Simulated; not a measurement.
Runs of the program on PtSe. Symmetry: P-6m2, No. 187, hexagonal system. Conventional cell: a = 3.702 Å, b = 3.702 Å, c = 3.613 Å, α = 90.00°, β = 90.00°, γ = 120.00°. Around Pt (site symmetry -6m2) lie 6 Se at 2.80 Å. Se (site symmetry -6m2) has 6 Pt at 2.80 Å as nearest neighbours. The cell comes from a database or a generator and needn't be the stable form of this composition.

```csv
task,level,cell,screening (1/Å),share of exact exchange,points for each segment of the path,gap on the mesh (eV),pressure (GPa),relaxed volume (Å³/atom)
single point,HSE06 form with a typed share of exact exchange,as given,0.2,0.3,-,none,-16.2,-
single point,HSE06 form with a typed share of exact exchange,as given,0.2,0.1,-,none,(a),-
relaxation of cell and atoms,HF,relaxed,-,-,-,none,0.0,19.59
single point,B3LYP,as given,-,-,-,none,-8.8,-
single point,HSE06 form with a typed share of exact exchange,as given,0.2,0.2,-,none,(c),-
single point,HSE06 form with a typed share of exact exchange,as given,0.2,0.05,-,none,-12.3,-
relaxation of cell and atoms,PBEsol0,relaxed,-,-,-,none,0.0,17.85
single point,PBE0,as given,-,-,-,none,-15.5,-
single point,HSE06 form with a typed share of exact exchange,as given,0.2,0.15,-,none,-14.0,-
single point,HF,as given,-,-,-,none,-9.1,-
relaxation of cell and atoms,HSEsol,relaxed,-,-,-,none,0.0,(b)
band structure,HSE03,as given,-,-,4,none,-15.0,-
```

Alike in all rows: potentials or basis built-in PAW; no spin polarisation; k mesh 4 × 4 × 4; cutoff (eV) 420; smearing fermi-dirac 0.05 eV; the mesh is coarse, so values aren't converged.

Question: Fill in the values left out.

Answer: (a) -13.2; (b) 18.15; (c) -14.7.

Caveats: all runs use coarse meshes; the PAW data sets come from PBE, with cores solved anew for the run's functional, which leaves a small shift of forces and pressure; the thresholds are loose for stress (some runs); the plane-wave basis is chosen anew once the cell has moved, so the energies of steps on either side of that aren't comparable (some runs); the volume moved by over 15 % (some runs); so large a pressure means that the cell lies far from this level's equilibrium, or that cutoff or potentials fall short (some runs); spin-orbit coupling is left out, which moves the levels of the heavy elements (some runs).

A k mesh can miss the band edges, and the runs leave out spin-orbit coupling on Pt, Se.

A gap of «none» marks a metal or a gap under the smearing width.

Timing: 12 timed runs behind this (inputs of 2 atoms) took 6 s to 1.9 min of wall time each (median 22 s), on 2 threads of AMD EPYC 7R13 (Zen 3) or Arm Neoverse V1, plus one NVIDIA H100 GPU for 10 of the runs. Of these: HSE03 band structure, 17 s on one NVIDIA H100 GPU, with 2 threads; HF single point, 23 s on 2 threads; HSEsol cell relaxation, 36 s on one NVIDIA H100 GPU, with 2 threads; B3LYP single point, 37 s on one NVIDIA H100 GPU, with 2 threads; HF cell relaxation, 83 s on 2 threads; PBEsol0 cell relaxation, 1.9 min on one NVIDIA H100 GPU, with 2 threads. This isn't a like-for-like benchmark. The hosts were shared, and the program was a development build.
